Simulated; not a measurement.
# ZrNbSe3: from a guess to a relaxed structure, part 3 of 3

Where does this trial cell of ZrNbSe3 go when cell and atoms are let free?

DFT PBE, scalar-relativistic, plane waves, PAW. Earlier steps stand in the parts before.

### 4 Relaxation on the finer mesh

The end of the coarse run is made exact in the group found at a tolerance of 0.06 Å and reduced to its primitive cell. The moments had died out, so spin is switched off.

input.yaml reads:

```yaml
crystal:
  lattice:
    - [4.6971247139, 0.0, 0.0]
    - [0.0, 4.6971247139, 0.0]
    - [0.0, 0.0, 6.723429503]
  atoms:
    - { symbol: Zr, position: [0.0, 0.0, 0.755896838] }
    - { symbol: Nb, position: [0.5, 0.5, 0.7184134329] }
    - { symbol: Se, position: [0.5, 0.5, 0.065942874] }
    - { symbol: Se, position: [0.5, 0.0, 0.5508734475] }
    - { symbol: Se, position: [0.0, 0.5, 0.5508734475] }
basis:
  ecutwfc: 420
kpoints:
  mp_grid: { grid: [8, 8, 6] }
hamiltonian:
  xc: pbe
scf:
  occupations: { method: gaussian, width: 0.1 }
output:
  forces: true
  stress: true
  eigenvalues: true
relax:
  adjacent_minimum: "off"
  f_tol: 0.01
  max_steps: 80
  cell: { stress_tol: 0.05 }
```

Launch:

```bash
$ dft run input.yaml --threads 1 --pin off --max-ram 2560MiB --backend cpu --events-out ev --progress --plain --runs-dir out
```

Log:

```text
Warning: RAYON_NUM_THREADS=1 ignored (pool sized by the plan → 1); use --threads N
Engine: dft, x86_64-unknown-linux-gnu
Pseudopotentials: kind: paw
Pseudopotential: Zr, paw, valence charge 12, recommended cutoff 420 eV (normal), Zr.paw
Pseudopotential: Nb, paw, valence charge 13, recommended cutoff 420 eV (normal), Nb.paw
Pseudopotential: Se, paw, valence charge 16, recommended cutoff 420 eV (normal), Se.paw
Functional definition: PBE
  parameter kappa = 0.804
  parameter beta = 0.06672455060314922
  exchange = pbe_x(kappa = kappa, mu = beta*pi^2/3)
  correlation = pbe_c(beta = beta)
Crystal: 5 atoms, lattice volume = 148.339 Å³
Basis set: ecut = 420 eV, 2895 PW (Γ), exchange–correlation on 64×64×90 points (8 copies of the dense FFT grid, shifted against one another)
Bands: 44, of which v1, the nominal top of the filled ones, is band 37 counted from 1 (36 counted from 0)
Symmetry: 8 space group operations
Space group: P4mm (ITA 99), of the structure as read, at distance tolerance 5.3e-5 Å
k-points: 60 of 384 (time reversal used)
Non-local potential: Zr, projectors of the file, l = 0: 3, l = 1: 2, l = 2: 2, l = 3: 2
Non-local potential: Nb, projectors of the file, l = 0: 3, l = 1: 2, l = 2: 2, l = 3: 1
Non-local potential: Se, projectors of the file, l = 0: 2, l = 1: 2, l = 2: 3, l = 3: 1
PAW form: soft (Blöchl's): semilocal exchange-correlation on the pseudo side does not see the compensation charge
PAW one-centre angular grid: Zr, 590 points (default); XC on 64 Gauss nodes
PAW one-centre angular grid: Nb, 590 points (default); XC on 64 Gauss nodes
PAW one-centre angular grid: Se, 590 points (default); XC on 64 Gauss nodes
Initial density: superposition of atomic densities (neutral atoms: chi_scale 0, normalization atom), corrected by the library's trained network
Initial wavefunctions: pseudopotential atomic-orbital guess
Functional: x = pbe(κ = 0.804, μ = 0.2195149727645171), c = pbe(β = 0.06672455060314922)
SCF iter   1: F=—  HF=-25146.365094 eV  |F-HF|=—  |Δ(HF+E_count)|=         —  Δρ=9.38e-3  dr2=1.76e-1  ethr=1.77e-3  ⟨swp⟩=6.2  Hψ=9226  notcnv=0
preconditioner: auto → LDOS  [metal: Δε(μ)=0.039 eV  Ē_g=7.170 eV  σ=0.100 eV  W_gap=0.22  n_scr=36 (ndim 8)  ℏωp=15.8 eV  f_vac=0.182  D(μ)=2.00/eV (n_scr^D=6)  β→1.0]
SCF iter   2: F=—  HF=-25146.371073 eV  |F-HF|=—  |Δ(HF+E_count)|=   5.98e-3  Δρ=6.01e-3  dr2=1.45e-1  ethr=2.41e-4  ⟨swp⟩=2.0  Hψ=4397  notcnv=0  defer=130
SCF iter   3: F=—  HF=-25146.342999 eV  |F-HF|=—  |Δ(HF+E_count)|=   2.81e-2  Δρ=1.57e-3  dr2=8.91e-3  ethr=1.99e-4  ⟨swp⟩=2.0  Hψ=3638  notcnv=0  defer=130
SCF iter   4: F=—  HF=-25146.341765 eV  |F-HF|=—  |Δ(HF+E_count)|=   1.23e-3  Δρ=3.51e-4  dr2=2.73e-4  ethr=1.22e-5  ⟨swp⟩=2.1  Hψ=3488  notcnv=0  defer=129
SCF iter   5: F=—  HF=-25146.341830 eV  |F-HF|=—  |Δ(HF+E_count)|=   6.51e-5  Δρ=1.02e-4  dr2=2.47e-5  ethr=3.74e-7  ⟨swp⟩=2.4  Hψ=4297  notcnv=0  defer=129
SCF iter   6: F=—  HF=-25146.341799 eV  |F-HF|=—  |Δ(HF+E_count)|=   3.07e-5  Δρ=5.01e-5  dr2=8.85e-6  ethr=3.39e-8  ⟨swp⟩=2.0  Hψ=4056  notcnv=0  defer=129
SCF iter   7: F=—  HF=-25146.341800 eV  |F-HF|=—  |Δ(HF+E_count)|=   7.83e-7  Δρ=1.32e-5  dr2=5.75e-7  ethr=1.21e-8  ⟨swp⟩=2.0  Hψ=3215  notcnv=0  defer=129
SCF iter   8: F=-25146.341800 eV  HF=-25146.341800 eV  |F-HF|=5.92e-8  |Δ(HF+E_count)|=   2.81e-7  Δρ=5.04e-6  dr2=3.79e-8  ethr=1.37e-10  ⟨swp⟩=10.0  Hψ=11763  notcnv=0
SCF 1 converged in 8 iterations: F = -25146.341800 eV  dr2 = 3.79e-8
relax step   1: F+E_penalty+E_count = -25146.34180019 eV  Δ(F+E_penalty+E_count) = +0.000e0 eV  max|allowed force component| = 4.736e-2 eV/Å  Δτ_max = 0.0000 Å  P = +0.052 GPa  Ω = 148.339 Å³  (8 SCF iters, dr2 threshold 1.00e-7 eV, accepted)
Crystal: 5 atoms, lattice volume = 148.095 Å³
Initial density: handed on by an earlier stage of this run
Initial wavefunctions: those handed on with the density
iter 1 solved again at ethr=4.57e-6 eV; its pass at ethr=3.10e-3 eV (dr2=3.34e-3 eV) is discarded
SCF iter   1: F=—  HF=-25146.343415 eV  |F-HF|=—  |Δ(HF+E_count)|=         —  Δρ=1.15e-3  dr2=3.21e-3  ethr=4.57e-6  ⟨swp⟩=3.0  Hψ=12774  notcnv=0
preconditioner: auto → LDOS  [metal: Δε(μ)=0.038 eV  Ē_g=7.072 eV  σ=0.100 eV  W_gap=0.21  n_scr=36 (ndim 8)  ℏωp=15.9 eV  f_vac=0.184  D(μ)=2.30/eV (n_scr^D=14)  β→1.0]
SCF iter   2: F=—  HF=-25146.343641 eV  |F-HF|=—  |Δ(HF+E_count)|=   2.26e-4  Δρ=8.80e-4  dr2=4.08e-3  ethr=4.40e-6  ⟨swp⟩=2.0  Hψ=3829  notcnv=0
SCF iter   3: F=—  HF=-25146.342825 eV  |F-HF|=—  |Δ(HF+E_count)|=   8.17e-4  Δρ=1.35e-4  dr2=4.10e-5  ethr=4.40e-6  ⟨swp⟩=2.0  Hψ=3276  notcnv=0
SCF iter   4: F=—  HF=-25146.342780 eV  |F-HF|=—  |Δ(HF+E_count)|=   4.48e-5  Δρ=4.70e-5  dr2=5.29e-6  ethr=5.62e-8  ⟨swp⟩=2.0  Hψ=3493  notcnv=0
SCF iter   5: F=-25146.342779 eV  HF=-25146.342779 eV  |F-HF|=1.21e-8  |Δ(HF+E_count)|=   4.96e-7  Δρ=1.14e-5  dr2=2.17e-7  ethr=3.17e-10  ⟨swp⟩=4.4  Hψ=12253  notcnv=0
SCF 2 converged in 5 iterations: F = -25146.342779 eV  dr2 = 2.17e-7
relax step   2: F+E_penalty+E_count = -25146.34277926 eV  Δ(F+E_penalty+E_count) = -9.791e-4 eV  max|allowed force component| = 3.992e-2 eV/Å  Δτ_max = 0.0111 Å  P = +0.084 GPa  Ω = 148.095 Å³  energy of the carried Pulay correction = +2.002e-5 eV  (5 SCF iters, dr2 threshold 2.32e-7 eV, accepted)
Crystal: 5 atoms, lattice volume = 149.068 Å³
iter 1 solved again at ethr=7.41e-6 eV; its pass at ethr=3.10e-3 eV (dr2=5.41e-3 eV) is discarded
SCF iter   1: F=—  HF=-25146.344776 eV  |F-HF|=—  |Δ(HF+E_count)|=         —  Δρ=1.09e-3  dr2=5.45e-3  ethr=7.41e-6  ⟨swp⟩=2.5  Hψ=10468  notcnv=0
preconditioner: auto → LDOS  [metal: Δε(μ)=0.014 eV  Ē_g=7.088 eV  σ=0.100 eV  W_gap=0.08  n_scr=36 (ndim 8)  ℏωp=15.8 eV  f_vac=0.190  D(μ)=2.30/eV (n_scr^D=14)  β→1.0]
SCF iter   2: F=—  HF=-25146.345186 eV  |F-HF|=—  |Δ(HF+E_count)|=   4.10e-4  Δρ=1.19e-3  dr2=8.24e-3  ethr=7.41e-6  ⟨swp⟩=2.0  Hψ=4039  notcnv=0
SCF iter   3: F=—  HF=-25146.343750 eV  |F-HF|=—  |Δ(HF+E_count)|=   1.44e-3  Δρ=1.76e-4  dr2=9.92e-5  ethr=7.41e-6  ⟨swp⟩=2.0  Hψ=3271  notcnv=0
SCF iter   4: F=—  HF=-25146.343700 eV  |F-HF|=—  |Δ(HF+E_count)|=   4.99e-5  Δρ=6.75e-5  dr2=1.34e-5  ethr=1.36e-7  ⟨swp⟩=2.0  Hψ=3349  notcnv=0
SCF iter   5: F=—  HF=-25146.343699 eV  |F-HF|=—  |Δ(HF+E_count)|=   9.44e-7  Δρ=2.27e-5  dr2=1.80e-6  ethr=1.83e-8  ⟨swp⟩=2.0  Hψ=4117  notcnv=0
SCF iter   6: F=—  HF=-25146.343699 eV  |F-HF|=—  |Δ(HF+E_count)|=   3.10e-7  Δρ=8.86e-6  dr2=2.17e-7  ethr=2.46e-9  ⟨swp⟩=2.0  Hψ=3344  notcnv=0
SCF iter   7: F=-25146.343699 eV  HF=-25146.343699 eV  |F-HF|=4.38e-9  |Δ(HF+E_count)|=   7.89e-8  Δρ=2.75e-6  dr2=2.65e-8  ethr=1.36e-10  ⟨swp⟩=5.3  Hψ=9940  notcnv=0
SCF 3 converged in 7 iterations: F = -25146.343699 eV  dr2 = 2.65e-8
relax step   3: F+E_penalty+E_count = -25146.34369938 eV  Δ(F+E_penalty+E_count) = -9.201e-4 eV  max|allowed force component| = 1.269e-2 eV/Å  Δτ_max = 0.0098 Å  P = +0.022 GPa  Ω = 149.068 Å³  energy of the carried Pulay correction = -5.960e-5 eV  (7 SCF iters, dr2 threshold 9.96e-8 eV, accepted)
[... 13 lines left out ...]
relax step   4: F+E_penalty+E_count = -25146.34425614 eV  Δ(F+E_penalty+E_count) = -5.568e-4 eV  max|allowed force component| = 2.045e-2 eV/Å  Δτ_max = 0.0204 Å  P = +0.059 GPa  Ω = 150.431 Å³  energy of the carried Pulay correction = -1.702e-4 eV  (8 SCF iters, dr2 threshold 1.18e-8 eV, accepted)
[... 12 lines left out ...]
relax step   5: F+E_penalty+E_count = -25146.34344772 eV  Δ(F+E_penalty+E_count) = +8.084e-4 eV  max|allowed force component| = 1.843e-1 eV/Å  Δτ_max = 0.0025 Å  P = -0.128 GPa  Ω = 150.908 Å³  energy of the carried Pulay correction = -2.087e-4 eV  (7 SCF iters, dr2 threshold 5.04e-8 eV, rejected (line search))
[... 13 lines left out ...]
relax step   6: F+E_penalty+E_count = -25146.34436944 eV  Δ(F+E_penalty+E_count) = -1.133e-4 eV  max|allowed force component| = 5.978e-3 eV/Å  Δτ_max = 0.0031 Å  P = -0.017 GPa  Ω = 150.703 Å³  energy of the carried Pulay correction = -1.922e-4 eV  (9 SCF iters, accepted)
[... 14 lines left out ...]
relax step   7: F+E_penalty+E_count = -25146.34448717 eV  Δ(F+E_penalty+E_count) = -1.177e-4 eV  max|allowed force component| = 6.959e-3 eV/Å  Δτ_max = 0.0151 Å  P = -0.005 GPa  Ω = 151.683 Å³  energy of the carried Pulay correction = -2.710e-4 eV  (10 SCF iters, accepted)
[... 13 lines left out ...]
relax step   8: F+E_penalty+E_count = -25146.34447620 eV  Δ(F+E_penalty+E_count) = +1.097e-5 eV  max|allowed force component| = 8.981e-4 eV/Å  Δτ_max = 0.0046 Å  P = -0.001 GPa  Ω = 151.964 Å³  energy of the carried Pulay correction = -2.935e-4 eV  (9 SCF iters, accepted)
Basis set: ecut = 420 eV, 2919 PW (Γ), exchange–correlation on 64×64×96 points (8 copies of the dense FFT grid, shifted against one another)
Initial wavefunctions: pseudopotential atomic-orbital guess (no wavefunctions were taken with the density)
iter 1 solved again at ethr=1.26e-7 eV; its pass at ethr=3.10e-3 eV (dr2=9.21e-5 eV) is discarded
SCF iter   1: F=—  HF=-25146.336387 eV  |F-HF|=—  |Δ(HF+E_count)|=         —  Δρ=3.74e-4  dr2=6.21e-6  ethr=1.26e-7  ⟨swp⟩=4.0  Hψ=16395  notcnv=0
preconditioner: auto → LDOS  [metal: Δε(μ)=0.024 eV  Ē_g=7.073 eV  σ=0.100 eV  W_gap=0.13  n_scr=36 (ndim 8)  ℏωp=15.7 eV  f_vac=0.208  D(μ)=2.34/eV (n_scr^D=14)  β→1.0]
SCF iter   2: F=—  HF=-25146.344802 eV  |F-HF|=—  |Δ(HF+E_count)|=   8.41e-3  Δρ=2.22e-5  dr2=2.46e-6  ethr=8.50e-9  ⟨swp⟩=3.0  Hψ=4274  notcnv=0
SCF iter   3: F=—  HF=-25146.344801 eV  |F-HF|=—  |Δ(HF+E_count)|=   1.01e-6  Δρ=1.16e-5  dr2=3.77e-7  ethr=3.38e-9  ⟨swp⟩=2.0  Hψ=3355  notcnv=0
SCF iter   4: F=—  HF=-25146.344805 eV  |F-HF|=—  |Δ(HF+E_count)|=   3.71e-6  Δρ=4.65e-6  dr2=1.15e-7  ethr=5.16e-10  ⟨swp⟩=2.0  Hψ=3400  notcnv=0
SCF iter   5: F=—  HF=-25146.344805 eV  |F-HF|=—  |Δ(HF+E_count)|=   1.81e-7  Δρ=2.19e-6  dr2=1.81e-8  ethr=1.57e-10  ⟨swp⟩=2.0  Hψ=3350  notcnv=0
SCF iter   6: F=—  HF=-25146.344805 eV  |F-HF|=—  |Δ(HF+E_count)|=   7.90e-9  Δρ=6.13e-7  dr2=1.86e-9  ethr=2.48e-11  ⟨swp⟩=2.0  Hψ=3390  notcnv=0
SCF iter   7: F=—  HF=-25146.344805 eV  |F-HF|=—  |Δ(HF+E_count)|=  9.17e-10  Δρ=1.70e-7  dr2=8.27e-11  ethr=2.55e-12  ⟨swp⟩=2.0  Hψ=3303  notcnv=0
SCF iter   8: F=-25146.344805 eV  HF=-25146.344805 eV  |F-HF|=0.00e0  |Δ(HF+E_count)|=  8.00e-11  Δρ=6.27e-8  dr2=1.42e-11  ethr=1.00e-12  ⟨swp⟩=5.9  Hψ=10336  notcnv=0
SCF 9 converged in 8 iterations: F = -25146.344805 eV  dr2 = 1.42e-11
relax step   9: F+E_penalty+E_count = -25146.34480485 eV  Δ(F+E_penalty+E_count) = -3.286e-4 eV  max|allowed force component| = 7.592e-4 eV/Å  Δτ_max = 0.0000 Å  P = -0.001 GPa  Ω = 151.964 Å³  stress off target by 3.43e-3 GPa  SCF on the basis re-selected at this cell (its energy is not comparable with the rows above)  (8 SCF iters)
basis re-selected at this cell: Δ(F+E_penalty+E_count) = -3.286e-4 eV, ΔP = +0.000 GPa vs the last step (what re-selecting the basis moved, of the pressure what is left beyond the Pulay correction that the steps carried, after the strain that the cell walked since its last selection, with what the two solves' SCF thresholds leave and, on support functions, any second-order correction that the steps lacked; it is no measure of the basis error at this ecutwfc). The dense FFT grid was sized anew with the basis: this SCF ran on 32×32×48 points, the steps before it on 32×32×45, so part of this shift can come from that change (see relax.cell in the input reference). This SCF's stress stands 3.43e-3 GPa from its target on what of the cell is left free (relax.cell.stress_tol is 5.00e-2 GPa) and its largest allowed force component is 7.59e-4 eV/Å (relax.f_tol is 1.00e-2 eV/Å): within both
SCF converged after 8 iterations
Free energy (F): -25146.344805 eV
Harris-Foulkes:  -25146.344805 eV  (|F-HF|=0.00e0)
Internal energy: -25146.333111 eV  (E = F + TS)
E sigma→0 (E₀):  -25146.338958 eV
Entropy (-TS):   -0.011694 eV (-2.339 meV/atom)
Fermi energy:    7.916691 eV
--- Per-component energies (eV) ---
  E_band       = -1585.026096
  E_kinetic    = 1082.396888
  E_local      = -11909.313247  (includes V_loc(G=0)·N_el)
  E_nonlocal   = -1586.750194
  E_hartree    = 5528.205836
  E_xc         = -649.068571
  E_vxc        = -697.302876  (∫ρ·V_xc dr)
  E_paw        = -11761.186718  (= ΣΔE_a)
  E_vpaw       = 469.533200  (= ΣTr[D̂ρ^β])
  E_aug_tail   = -0.001741  (compensation charges beyond the density's cutoff)
  E_ewald      = -5850.615364
  E_smearing   = -0.011694  (= −TS)
  E_closure    = 0.000000  (closes the sum)
  Σ components = -25146.344805   (vs F -25146.344805, Δ=0.00e0)
--- Forces (eV/Å), atoms counted from 1 ---
  atom   1  Zr    -0.00000000     0.00000000     0.00002456
  atom   2  Nb    -0.00000000    -0.00000000    -0.00075773
  atom   3  Se     0.00000000    -0.00000000     0.00025369
  atom   4  Se    -0.00000000     0.00000000     0.00024332
  atom   5  Se     0.00000000    -0.00000000     0.00024332
  max |Σ_I F_I| component: 7.15e-6 eV/Å
--- Stress (GPa, compression-positive) ---
       -0.003429      -0.000000      -0.000000
       -0.000000      -0.003429      -0.000000
       -0.000000      -0.000000       0.002463
  P = ⅓ Tr σ = -0.0015 GPa (-0.015 kbar)
--- Band table (eV; the first three rows and the last of 60) ---
  k-point 0: bands = ["-47.6281", "-42.0920", "-40.3042", "-40.3037", "-40.2967", "-40.2952", "-40.2952", "-40.2906", "-40.2895", "-40.2895", "-40.2876", "-40.2857", "-40.0486", "-40.0483", "-39.9900", "-39.9900", "-39.9852", "-23.9750", "-23.6686", "-23.6686", "-20.3291", "-20.0263", "-20.0263", "-6.5832", "-5.1719", "-4.9168", "2.4766", "2.4766", "2.6575", "4.2296", "4.6865", "5.2699", "5.2699", "5.6754", "5.8800", "5.8800", "7.9827", "9.1181", "9.5707", "9.9543", "9.9543", "10.5082", "10.5583", "10.5583"]
  k-point 1: bands = ["-47.6281", "-42.0920", "-40.3042", "-40.3037", "-40.2967", "-40.2952", "-40.2952", "-40.2906", "-40.2895", "-40.2895", "-40.2876", "-40.2857", "-40.0486", "-40.0483", "-39.9900", "-39.9900", "-39.9852", "-23.9750", "-23.6686", "-23.6686", "-20.3291", "-20.0263", "-20.0263", "-6.5774", "-5.1718", "-4.9252", "2.4710", "2.4710", "2.6693", "4.2234", "4.6432", "5.2749", "5.2749", "5.6757", "5.8989", "5.8989", "8.0263", "9.1317", "9.5711", "9.9001", "9.9001", "10.5672", "10.5672", "10.6536"]
  k-point 2: bands = ["-47.6281", "-42.0920", "-40.3042", "-40.3037", "-40.2967", "-40.2952", "-40.2952", "-40.2906", "-40.2895", "-40.2895", "-40.2876", "-40.2857", "-40.0486", "-40.0483", "-39.9900", "-39.9900", "-39.9852", "-23.9750", "-23.6686", "-23.6686", "-20.3291", "-20.0263", "-20.0263", "-6.5656", "-5.1716", "-4.9420", "2.4600", "2.4600", "2.6947", "4.2111", "4.5558", "5.2840", "5.2840", "5.6763", "5.9384", "5.9384", "8.1149", "9.2160", "9.5716", "9.7943", "9.7943", "10.5845", "10.5845", "10.7862"]
  k-point 59: bands = ["-47.6276", "-42.0919", "-40.3050", "-40.3050", "-40.2947", "-40.2944", "-40.2940", "-40.2940", "-40.2889", "-40.2883", "-40.2864", "-40.2864", "-40.0485", "-40.0483", "-39.9900", "-39.9900", "-39.9852", "-23.9731", "-23.6849", "-23.6849", "-20.3240", "-20.0413", "-20.0413", "-5.5809", "-5.5809", "-4.8629", "1.5723", "1.7702", "4.1172", "4.1172", "4.7088", "4.8082", "5.4796", "5.4796", "5.7647", "6.9269", "7.2217", "8.3219", "8.3219", "8.8552", "8.8552", "9.0949", "11.1724", "11.2525"]
--- Relaxed structure (8 steps of the walk, 7 accepted, 1 SCFs on fresh bases) ---
  F+E_penalty+E_count = -25146.34480485 eV   max|allowed force component| = 7.592e-4 eV/Å   (the final SCF, on the basis selected at the relaxed cell)
  cell:  # Å, volume = 151.9636 Å³
    - [4.687125792727026, 0.0, -6.835666858621243e-34]
    - [0.0, 4.687125792727026, 0.0]
    - [-9.784522879268785e-34, 0.0, 6.917138851685124]
  atoms:
    - { symbol: Zr, position: [-3.7875889921827287e-34, 0.0, 0.7555385485976013] }
    - { symbol: Nb, position: [0.5, 0.5, 0.7197460271375539] }
    - { symbol: Se, position: [0.5, 0.5, 0.0576925586768832] }
    - { symbol: Se, position: [0.5, 0.0, 0.5545114527439807] }
    - { symbol: Se, position: [-7.887820648131556e-34, 0.5, 0.5545114527439807] }
```

Run time: 2.7 min. Hardware: 1 thread of Intel Xeon 6975P-C (Granite Rapids), shared host; peak memory 0.64 GiB.

Step by step:

```
step  E - E(step 1) (eV/cell)  largest force component (eV/Å)  pressure (GPa)  volume (Å³)
   1                   0.0000                          0.0474            0.05       148.34
   2                  -0.0010                          0.0399            0.08       148.09
   3                  -0.0019                          0.0127            0.02       149.07
   4                  -0.0025                          0.0205            0.06       150.43
   5                  -0.0016                          0.1843           -0.13       150.91
   6                  -0.0026                          0.0060           -0.02       150.70
   7                  -0.0027                          0.0070            0.00       151.68
   8                  -0.0027                          0.0009            0.00       151.96
   9                  -0.0030                          0.0008            0.00       151.96
```

Step 1 is the start. Step 9 repeats the geometry before it on a plane-wave basis chosen anew for that cell, so its energy need not be comparable with the rows above. Step 5 was tried and not accepted.

|  | before | after | change |
| --- | --- | --- | --- |
| a (Å) | 4.697 | 4.687 | -0.2 % |
| b (Å) | 4.697 | 4.687 | -0.2 % |
| c (Å) | 6.723 | 6.917 | +2.9 % |
| volume (Å³/atom) | 29.67 | 30.39 | +2.4 % |
| shortest distance (Å) | 2.337 | 2.338 | 0.0 % |
| space group (0.01 Å) | P4mm | P4mm | same |

The run keeps the 8 symmetry operations of the start, so it could not have lowered the symmetry.

### 5 Changed: occupations.width 0.2, accuracy high

input.yaml reads:

```yaml
crystal:
  lattice:
    - [4.6871257927, 0.0, 0.0]
    - [0.0, 4.6871257927, 0.0]
    - [0.0, 0.0, 6.9171388517]
  atoms:
    - { symbol: Zr, position: [0.0, 0.0, 0.7555385486] }
    - { symbol: Nb, position: [0.5, 0.5, 0.7197460271] }
    - { symbol: Se, position: [0.5, 0.5, 0.0576925587] }
    - { symbol: Se, position: [0.5, 0.0, 0.5545114527] }
    - { symbol: Se, position: [0.0, 0.5, 0.5545114527] }
basis:
  ecutwfc: 420
kpoints:
  mp_grid: { grid: [8, 8, 6] }
hamiltonian:
  xc: pbe
scf:
  occupations: { method: gaussian, width: 0.2 }
output:
  forces: true
  eigenvalues: true
  stress: true
accuracy: high
```

Launch:

```bash
$ dft run input.yaml --threads 1 --pin off --max-ram 2560MiB --backend cpu --events-out ev --progress --plain --runs-dir out
```

Log, shortened:

```text
Warning: RAYON_NUM_THREADS=1 ignored (pool sized by the plan → 1); use --threads N
[...]
[... 5 set-up lines as earlier in the session ...]
[...]
Crystal: 5 atoms, lattice volume = 151.964 Å³
[...]
  atom   2  Nb     0.00000000     0.00000000    -0.01134958
  atom   3  Se     0.00000000     0.00000000     0.00049764
  atom   4  Se     0.00000000     0.00000000    -0.00564710
  atom   5  Se     0.00000000     0.00000000    -0.00564710
[...]
--- Stress (GPa, compression-positive) ---
        0.012182       0.000000      -0.000000
        0.000000       0.012182       0.000000
       -0.000000       0.000000       0.023052
  P = ⅓ Tr σ = 0.0158 GPa (0.158 kbar)
--- Band table (eV; the first three rows and the last of 60) ---
[...]
```

Wall time 21 s (1 thread of Intel Xeon 6975P-C (Granite Rapids), shared host); peak memory 0.61 GiB.

| run | ending | energy change | pressure (GPa) | gap (eV) | force (eV/Å) | cycles | time |
| --- | --- | --- | --- | --- | --- | --- | --- |
| step 4 | converged | 0 | 0.0 | 0.00 | 0.00 | - | 2.7 min |
| variant | converged | 0.0 meV/atom (σ→0) | 0.0 | 0.00 | 0.02 | 11 | 21 s |

Changing the smearing and accuracy level moves the energy by 0.0 meV/atom (σ→0 values), and the largest force goes from 0.00 to 0.02 eV/Å.

### 6 Results

The summary covers parts 1 to 3. Changes of volume or cell count from the first structure of part 1.

| quantity | value |
| --- | --- |
| symmetry at the end (tolerance 0.05 Å) | space group P4mm (No. 99) |
| conventional cell | a = 4.687 Å, b = 4.687 Å, c = 6.917 Å, α = 90.00°, β = 90.00°, γ = 90.00° |
| volume | 30.39 Å³/atom |
| energy over the elements | -0.60 eV/atom |
| gap on the mesh | none (metal) |

**Reading.** The space group P4mm (No. 99) is kept, and the volume per atom grows by 58.2 % from the first guess. It lies below the elements, which doesn't yet make it stable: competing phases were not computed in this session. No finished test with a distortion of lower symmetry is shown, so the end may be a saddle point. Some metallic runs here have no spin polarisation while others do; where cell and settings agree, the difference is what magnetism gains. Layers here are held mostly by dispersion, which this level lacks, so their spacing and the stiffness across them are unreliable there. Other magnetic orders were not searched.
